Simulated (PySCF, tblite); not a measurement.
**C3H14B2OSi: geometry, infrared bands and NMR shifts**

Aim: predict the infrared bands and NMR shifts of C3H14B2OSi (`CB(C)[BH2-][O+](C)[SiH3]`).

The runs use tblite 0.8.0 and PySCF 2.14.0, with density-fitted response routines of our own; the level of theory stands in each step. All values are computed, except where a source is named. Atoms count from 0, in the outputs and in this text.

## (1) The starting structure

21 atoms, charge 0, multiplicity 1; geometry from: force field or distance geometry start.

Bonds of the start (Å): C0–B1 1.59, B1–C2 1.58, B1–B3 1.67, B3–O4 1.46, O4–C5 1.40, O4–Si6 1.73, C0–H7 1.11, C0–H8 1.10, C0–H9 1.12, C2–H10 1.11, C2–H11 1.11, C2–H12 1.13, B3–H13 1.19, B3–H14 1.21, C5–H15 1.10, C5–H16 1.11, C5–H17 1.12, Si6–H18 1.46, Si6–H19 1.48, Si6–H20 1.46.

## (2) Geometry optimisation with GFN2-xTB

The job: settings as JSON, then the geometry in Å.

```
{"job": {"kind": "relax", "xc": "GFN2-xTB", "basis": "xTB"}, "charge": 0, "multiplicity": 1}
C     -2.321800    -1.481700    -0.008600
B     -1.306100    -0.297600    -0.339600
C     -1.931900     1.120600    -0.634400
B      0.120400    -0.363100     0.527200
O      1.097300     0.641200     0.102800
C      1.940800     0.826400     1.198400
Si     2.114000     0.021000    -1.151400
H     -1.964500    -2.354600    -0.586400
H     -3.342200    -1.215700    -0.329900
H     -2.299600    -1.676300     1.097900
H     -1.313300     1.646500    -1.384500
H     -2.068600     1.715500     0.286800
H     -2.979400     0.967000    -1.025900
H      0.542200    -1.473300     0.439700
H     -0.160600    -0.153300     1.686400
H      2.293000     1.863900     1.308800
H      2.809800     0.146900     1.106800
H      1.386400     0.540600     2.128000
H      1.860700     0.649700    -2.441400
H      3.510900     0.332000    -0.779400
H      2.003700    -1.438900    -1.202000
```

Launch:

```sh
> OMP_NUM_THREADS=1 python probes_run.py task.json out
```

The driver reads the jobs from task.json and runs them one after another.

What it wrote:

```text
step      E/eV     max force
  0    -592.26104    3.269
  1    -592.68712    1.755
  2    -593.01050    1.004
  3    -593.13486    1.010
  4    -593.24454    0.821
  5    -593.33869    0.788
  6    -593.43025    0.793
  7    -593.50345    0.506
  8    -593.55448    0.414
  9    -593.58994    0.360
 10    -593.62585    0.411
 11    -593.65807    0.424
 12    -593.68143    0.334
 13    -593.70089    0.342
 14    -593.72297    0.328
 15    -593.74500    0.337
 16    -593.76102    0.257
 17    -593.77088    0.169
 18    -593.77811    0.175
 19    -593.78497    0.189
 20    -593.79134    0.210
 21    -593.79735    0.204
 22    -593.80403    0.209
 23    -593.81242    0.197
 24    -593.82227    0.238
 25    -593.83082    0.190
 26    -593.83647    0.145
 27    -593.84091    0.140
 28    -593.84639    0.222
 29    -593.85371    0.288
 30    -593.86099    0.223
 31    -593.86607    0.159
 32    -593.86980    0.153
 33    -593.87391    0.211
 34    -593.87908    0.255
 35    -593.88437    0.181
 36    -593.88881    0.156
 37    -593.89322    0.152
 38    -593.89907    0.273
 39    -593.90719    0.353
 40    -593.91566    0.248
 41    -593.92188    0.169
 42    -593.92560    0.126
 43    -593.92864    0.170
 44    -593.93153    0.154
 45    -593.93458    0.093
 46    -593.93686    0.115
 47    -593.93890    0.115
 48    -593.94102    0.142
 49    -593.94322    0.120
 50    -593.94489    0.097
 51    -593.94596    0.077
 52    -593.94672    0.059
 53    -593.94743    0.047
 54    -593.94810    0.051
 55    -593.94877    0.067
 56    -593.94958    0.072
 57    -593.95077    0.076
 58    -593.95251    0.082
 59    -593.95449    0.083
 60    -593.95618    0.098
 61    -593.95785    0.109
 62    -593.96001    0.121
 63    -593.96352    0.140
 64    -593.96796    0.143
 65    -593.97300    0.157
 66    -593.97766    0.203
 67    -593.98216    0.130
 68    -593.98520    0.224
 69    -593.98898    0.103
 70    -593.99216    0.097
 71    -593.99502    0.124
 72    -593.99802    0.129
 73    -594.00169    0.138
 74    -594.00656    0.143
 75    -594.00810    0.309
 76    -594.01444    0.172
 77    -594.01909    0.127
 78    -594.02450    0.093
 79    -594.02903    0.160
 80    -594.03218    0.134
 81    -594.03825    0.163
 82    -594.04793    0.163
 83    -594.05410    0.219
 84    -594.05496    0.298
 85    -594.06459    0.171
 86    -594.06817    0.128
 87    -594.07116    0.090
 88    -594.07237    0.074
 89    -594.07370    0.073
 90    -594.07522    0.095
 91    -594.07661    0.092
 92    -594.07779    0.066
 93    -594.07865    0.057
 94    -594.07923    0.061
 95    -594.07966    0.055
 96    -594.08011    0.059
 97    -594.08066    0.051
 98    -594.08126    0.051
 99    -594.08183    0.054
100    -594.08242    0.060
101    -594.08311    0.070
102    -594.08392    0.073
103    -594.08461    0.059
104    -594.08499    0.037
105    -594.08518    0.029
106    -594.08533    0.029
107    -594.08550    0.027
108    -594.08571    0.033
109    -594.08593    0.038
110    -594.08620    0.041
111    -594.08655    0.040
112    -594.08702    0.048
113    -594.08752    0.048
114    -594.08797    0.055
115    -594.08835    0.058
116    -594.08879    0.048
117    -594.08940    0.059
118    -594.09023    0.075
119    -594.09124    0.094
120    -594.09247    0.093
121    -594.09396    0.102
122    -594.09580    0.114
123    -594.09771    0.118
124    -594.09991    0.080
125    -594.10074    0.168
126    -594.10192    0.067
127    -594.10292    0.062
128    -594.10462    0.049
129    -594.10526    0.048
130    -594.10576    0.052
131    -594.10617    0.050
132    -594.10656    0.061
133    -594.10698    0.041
134    -594.10752    0.050
135    -594.10791    0.042
136    -594.10829    0.034
137    -594.10859    0.033
138    -594.10885    0.037
139    -594.10923    0.038
140    -594.10980    0.050
141    -594.11047    0.054
142    -594.11092    0.074
143    -594.11142    0.045
144    -594.11171    0.032
145    -594.11210    0.027
146    -594.11228    0.029
147    -594.11251    0.030
148    -594.11267    0.030
149    -594.11287    0.029
150    -594.11309    0.029
151    -594.11332    0.031
152    -594.11348    0.020
153    -594.11357    0.023
154    -594.11364    0.019
155    -594.11371    0.020
156    -594.11380    0.022
157    -594.11391    0.026
158    -594.11404    0.025
159    -594.11419    0.026
160    -594.11435    0.023
161    -594.11451    0.032
162    -594.11468    0.032
163    -594.11483    0.022
164    -594.11496    0.028
165    -594.11512    0.025
166    -594.11532    0.046
167    -594.11563    0.061
168    -594.11601    0.058
169    -594.11642    0.049
170    -594.11679    0.039
171    -594.11712    0.063
172    -594.11746    0.061
173    -594.11789    0.034
174    -594.11814    0.035
175    -594.11833    0.066
176    -594.11862    0.032
177    -594.11884    0.021
178    -594.11903    0.027
179    -594.11918    0.030
180    -594.11938    0.032
181    -594.11963    0.033
182    -594.11994    0.040
183    -594.12025    0.039
184    -594.12055    0.037
185    -594.12084    0.029
186    -594.12108    0.028
187    -594.12128    0.026
188    -594.12146    0.024
189    -594.12155    0.041
190    -594.12172    0.029
191    -594.12182    0.022
192    -594.12196    0.020
193    -594.12206    0.024
194    -594.12227    0.033
195    -594.12246    0.033
196    -594.12263    0.025
197    -594.12276    0.023
198    -594.12292    0.029
199    -594.12316    0.041
200    -594.12349    0.051
201    -594.12390    0.062
202    -594.12418    0.071
203    -594.12499    0.057
204    -594.12613    0.062
205    -594.12774    0.107
206    -594.12901    0.114
207    -594.13029    0.085
208    -594.13154    0.114
209    -594.13214    0.055
210    -594.13260    0.043
211    -594.13328    0.039
212    -594.13362    0.052
213    -594.13398    0.054
214    -594.13423    0.054
215    -594.13469    0.036
216    -594.13511    0.029
217    -594.13541    0.024
218    -594.13557    0.021
219    -594.13568    0.019
220    -594.13578    0.020
221    -594.13586    0.022
222    -594.13593    0.015
223    -594.13598    0.013
224    -594.13602    0.011
225    -594.13605    0.012
226    -594.13607    0.013
227    -594.13609    0.012
228    -594.13611    0.010
229    -594.13614    0.009
```

The steps of the relaxation: (not every step is listed)

```csv
step,energy from step 0 (eV),largest force (eV/Å)
0,0.0000,3.2692
1,-0.4261,1.7545
2,-0.7495,1.0045
3,-0.8738,1.0102
4,-0.9835,0.8206
5,-1.0777,0.7879
6,-1.1692,0.7928
7,-1.2424,0.5057
8,-1.2934,0.4137
29,-1.5927,0.2884
50,-1.6839,0.0966
71,-1.7340,0.1242
92,-1.8168,0.0661
113,-1.8265,0.0476
134,-1.8465,0.0496
155,-1.8527,0.0202
176,-1.8576,0.0320
197,-1.8617,0.0228
218,-1.8745,0.0212
224,-1.8750,0.0111
225,-1.8750,0.0124
226,-1.8750,0.0128
227,-1.8750,0.0124
228,-1.8751,0.0103
229,-1.8751,0.0091
```

Close pairs (by a distance rule), those that changed most:

```csv
bond,before (Å),after (Å),change (Å)
B3–O4,1.464,1.689,+0.225
O4–Si6,1.730,1.650,-0.080
C2–H12,1.129,1.090,-0.039
C0–H9,1.124,1.088,-0.036
C5–H17,1.119,1.091,-0.029
B3–H14,1.211,1.194,-0.018
B1–C2,1.578,1.594,+0.016
C0–H7,1.106,1.091,-0.015
```

The next job starts from the end point, and lists it.

## (3) Harmonic vibrations with GFN2-xTB

The job: settings as JSON, then the geometry in Å.

```
{"job": {"kind": "ir", "xc": "GFN2-xTB", "basis": "xTB"}, "charge": 0, "multiplicity": 1}
C     -2.599322    -1.205075     0.299045
B     -1.259934    -0.380940     0.075623
C     -1.476878     1.064734    -0.560085
B      0.223395    -1.064806     0.436092
O      1.451536     0.061064     0.161669
C      1.550555     1.025899     1.176665
Si     2.301032    -0.010294    -1.250886
H     -2.791445    -1.784851    -0.604908
H     -3.480817    -0.585413     0.461696
H     -2.536838    -1.924657     1.112469
H     -0.578834     1.534542    -0.964927
H     -1.873275     1.737949     0.203156
H     -2.222228     1.047944    -1.355451
H      0.538757    -1.943149    -0.312265
H      0.429964    -1.398184     1.563376
H      2.276865     1.794765     0.910691
H      1.858941     0.540453     2.105067
H      0.571441     1.481493     1.330735
H      1.350810    -0.035711    -2.355024
H      3.077111     1.235089    -1.247243
H      3.180243    -1.173907    -1.185966
```

What it wrote:

```text
mode    cm-1     km/mol
  1      45.7      0.25
  2      49.5      1.63
  3      73.7      3.29
  4      80.6      0.12
  5     116.3      1.63
  6     135.3      3.15
  7     152.6      0.18
  8     191.3      0.60
  9     205.4      3.66
 10     259.0      6.95
 11     274.8      1.14
 12     318.0      1.58
 13     371.5      5.89
 14     441.3     40.76
 15     575.1     22.25
 16     593.2     13.28
 17     612.9     46.04
 18     634.8      5.26
 19     716.9      6.28
 20     728.2    245.79
 21     762.9    195.33
 22     772.1    215.47
 23     816.8    250.54
 24     844.8     70.13
 25     851.9     17.98
 26     868.1     15.61
 27     921.8     68.05
 28    1024.6    199.00
 29    1093.8     72.74
 30    1099.4    112.32
 31    1116.0     44.07
 32    1126.7      0.33
 33    1177.7     67.47
 34    1213.2     32.32
 35    1381.2     13.93
 36    1388.6      9.44
 37    1411.8      4.37
 38    1458.3      2.83
 39    1483.4      6.64
 40    1496.1      0.48
 41    1505.1      1.52
 42    1511.8      2.32
 43    1521.3      1.80
 44    2229.5    307.37
 45    2293.8    231.79
 46    2319.3    146.71
 47    2393.1    265.96
 48    2429.4    199.00
 49    2971.0     61.07
 50    2976.7     22.52
 51    2978.5     54.20
 52    2988.4     56.65
 53    2991.8     28.87
 54    2998.6      5.27
 55    3000.0     28.04
 56    3003.9     77.63
 57    3028.4     43.27
```

The strongest bands and the atoms that carry them (share of the mass-weighted mode):

```csv
cm⁻¹,km/mol,atoms
728,245.8,"O4 40 %, Si6 29 %"
772,215.5,"H19 58 %, H18 30 %"
817,250.5,"H19 42 %, H20 26 %, H18 22 %"
1025,199.0,"H14 44 %, H13 26 %, B3 11 %"
2230,307.4,H19 95 %
2294,231.8,H20 94 %
2393,266.0,"H13 79 %, H14 12 %"
2429,199.0,"H14 81 %, H13 13 %"
```

## (4) Nuclear shieldings: PBE0/pcSseg-1

The job, as its differences from that of step 3:

```diff
@@ -1,2 +1,2 @@
-{"job": {"kind": "ir", "xc": "GFN2-xTB", "basis": "xTB"}, "charge": 0, "multiplicity": 1}
+{"job": {"kind": "nmr", "xc": "PBE0", "basis": "pcSseg-1"}, "charge": 0, "multiplicity": 1}
 C     -2.599322    -1.205075     0.299045
```

With the program's defaults for keys left out, this is: GIAO PBE0/pcSseg-1 NMR shielding, non-relativistic, gas phase.

What it wrote:

```text
coarse grid: 16824 points
cycle   1  E = -536.5265212080  dE =  4.075e-01  |g| = 6.261e-01  |ddm| = 3.815e+00
cycle   2  E = -536.4903211436  dE =  3.620e-02  |g| = 7.722e-01  |ddm| = 1.317e+00
cycle   3  E = -536.6212516081  dE = -1.309e-01  |g| = 1.145e-01  |ddm| = 7.659e-01
cycle   4  E = -536.6235402934  dE = -2.289e-03  |g| = 3.209e-02  |ddm| = 1.127e-01
cycle   5  E = -536.6237617944  dE = -2.215e-04  |g| = 6.511e-03  |ddm| = 3.169e-02
cycle   6  E = -536.6237726976  dE = -1.090e-05  |g| = 1.463e-03  |ddm| = 9.300e-03
cycle   7  E = -536.6237732852  dE = -5.876e-07  |g| = 2.491e-04  |ddm| = 1.861e-03
final grid: 154384 points
cycle   8  E = -536.6722090189  dE = -5.456e-05  |g| = 1.193e-02  |ddm| = 3.576e-02
cycle   9  E = -536.6721904768  dE =  1.854e-05  |g| = 1.589e-02  |ddm| = 1.918e-02
cycle  10  E = -536.6722383467  dE = -4.787e-05  |g| = 1.778e-03  |ddm| = 1.091e-02
cycle  11  E = -536.6722390439  dE = -6.972e-07  |g| = 1.945e-04  |ddm| = 1.821e-03
cycle  12  E = -536.6722390514  dE = -7.461e-09  |g| = 7.383e-05  |ddm| = 2.730e-04
cycle  13  E = -536.6722390529  dE = -1.519e-09  |g| = 1.278e-05  |ddm| = 9.577e-05
cycle  14  E = -536.6722390530  dE = -4.025e-11  |g| = 2.794e-06  |ddm| = 1.657e-05
converged SCF energy = -536.6722390530

GIAO shielding tensors (ppm)
atom      isotropic    diamagn.    paramagn.     s11        s22        s33       span
  0 C      170.932     252.226     -81.293    148.489    177.902    186.405     37.916
  1 B       -7.771     192.376    -200.147   -120.823    -33.120    130.630    251.452
  2 C      170.861     254.754     -83.893    150.892    176.301    185.389     34.497
  3 B       92.592     192.216     -99.624     51.232     81.322    145.222     93.990
  4 O      360.512     404.454     -43.941    338.349    348.739    394.449     56.101
  5 C      122.517     244.008    -121.491     84.744     99.800    183.008     98.264
  6 Si     366.962     880.381    -513.419    314.880    331.271    454.736    139.857
  7 H       31.275      30.545       0.730     27.727     29.362     36.735      9.008
  8 H       30.786      30.547       0.239     27.147     30.156     35.054      7.907
  9 H       30.292      31.308      -1.016     26.421     29.608     34.846      8.425
 10 H       30.423      35.433      -5.009     26.367     30.132     34.771      8.404
 11 H       31.103      31.980      -0.876     26.679     30.356     36.275      9.597
 12 H       30.585      31.943      -1.358     26.557     29.565     35.633      9.076
 13 H       27.591      32.694      -5.103     22.874     25.394     34.504     11.629
 14 H       27.757      32.300      -4.544     23.163     25.909     34.198     11.036
 15 H       28.111      29.585      -1.473     24.135     25.949     34.250     10.115
 16 H       27.821      28.890      -1.069     24.313     25.264     33.885      9.572
 17 H       27.772      31.654      -3.882     23.276     27.725     32.315      9.038
 18 H       26.675      30.547      -3.872     23.024     26.063     30.939      7.915
 19 H       26.873      29.723      -2.849     23.732     25.364     31.525      7.793
 20 H       26.663      29.015      -2.352     23.066     24.868     32.054      8.989
```

Wall time 59 s (1 thread of Arm Neoverse N1, shared host); peak memory 0.99 GiB.

Shifts follow as δ = σ(reference) − σ, with reference shieldings (ppm) from runs at the same level and on the same kind of geometry: ¹H TMS 31.72, ¹³C TMS 186.9, ²⁹Si TMS 349.2, ¹⁷O H2O 336.1, ¹¹B BF3·OEt2 100.1. The references are single molecules in the gas phase, so shifts against H2O, NH3, PH3, H3PO4 or CFCl3 are not on the usual liquid scales and can be off by tens of ppm. Atoms listed in one row are averaged.

```csv
atoms,environment,σ (ppm),δ (ppm),δ scaled to CDCl3
C5,methyl carbon bonded to O,122.5,64.4,60.9
"C0, C2",methyl carbon bonded to B,170.9,16.0,13.7
"H18, H19, H20",hydrogen on a silicon bonded to O,26.74,4.98,–
"H13, H14","hydrogen on a boron bonded to B, O",27.67,4.04,–
"H15, H16, H17",hydrogen on a methyl carbon bonded to O,27.90,3.82,3.70
"H7, H8, H9, H10, H11, H12",hydrogen on a methyl carbon bonded to B,30.74,0.97,1.02
B1,"boron bonded to 2 C, B",-7.8,107.8,–
B3,"boron bonded to B, O, 2 H",92.6,7.5,–
O4,donor oxygen of a Lewis adduct,360.5,-24.4,–
Si6,"silicon bonded to O, 3 H",367.0,-17.8,–
```

The scaled column applies a straight-line fit of computed shieldings to shifts measured in CDCl3 (root-mean-square error 0.16 ppm for H, 1.9 ppm for C).

The run also stored atomic charges by several schemes (e):

```csv
atoms,Mulliken,IAO,Hirshfeld,ESP fit
"C0, C2",-0.52,-0.56,-0.20,-0.71
B1,0.23,0.22,0.12,0.62
B3,-0.03,-0.31,-0.07,-0.24
O4,-0.69,-0.44,-0.07,-0.03
C5,0.01,-0.20,-0.01,-0.31
Si6,0.70,0.87,0.43,0.54
```

Mayer bond orders: C0–B1 1.03, B1–C2 1.01, B1–B3 1.03, B3–O4 0.35, O4–C5 0.82, O4–Si6 0.77.

## (5) Results

```
                                                               quantity                       value
                              strongest single infrared mode (GFN2-xTB)       2230 cm⁻¹, 307 km/mol
                                           zero-point energy (GFN2-xTB)              103.0 kcal/mol
¹³C shifts against TMS (PBE0/pcSseg-1, means over atoms taken as alike)              64.4, 16.0 ppm
 ¹H shifts against TMS (PBE0/pcSseg-1, means over atoms taken as alike)  4.98, 4.04, 3.82, 0.97 ppm
                            ¹¹B shifts against BF3·OEt2 (PBE0/pcSseg-1)              107.8, 7.5 ppm
                                 ¹⁷O shifts against H2O (PBE0/pcSseg-1)                   -24.4 ppm
                                ²⁹Si shifts against TMS (PBE0/pcSseg-1)                   -17.8 ppm
```

**Reading.** The optimisation took 229 steps and gained 1.875 eV; among the close pairs (by a distance rule), B3–O4 changed most, from 1.464 to 1.689 Å. No mode is imaginary among the 57: a minimum at this level. The strongest single mode, at 2230 cm⁻¹, moves mainly H19. GFN2-xTB is a fitted tight-binding method: band positions and strengths are rough. Its intensities can rank the bands wrongly. The most deshielded carbon is C5 (methyl carbon bonded to O), at 64.4 ppm: pulled downfield by the heteroatom. At PBE0/pcSseg-1: The widest tensor belongs to B1: span 251 ppm, with a paramagnetic part of -200 ppm.
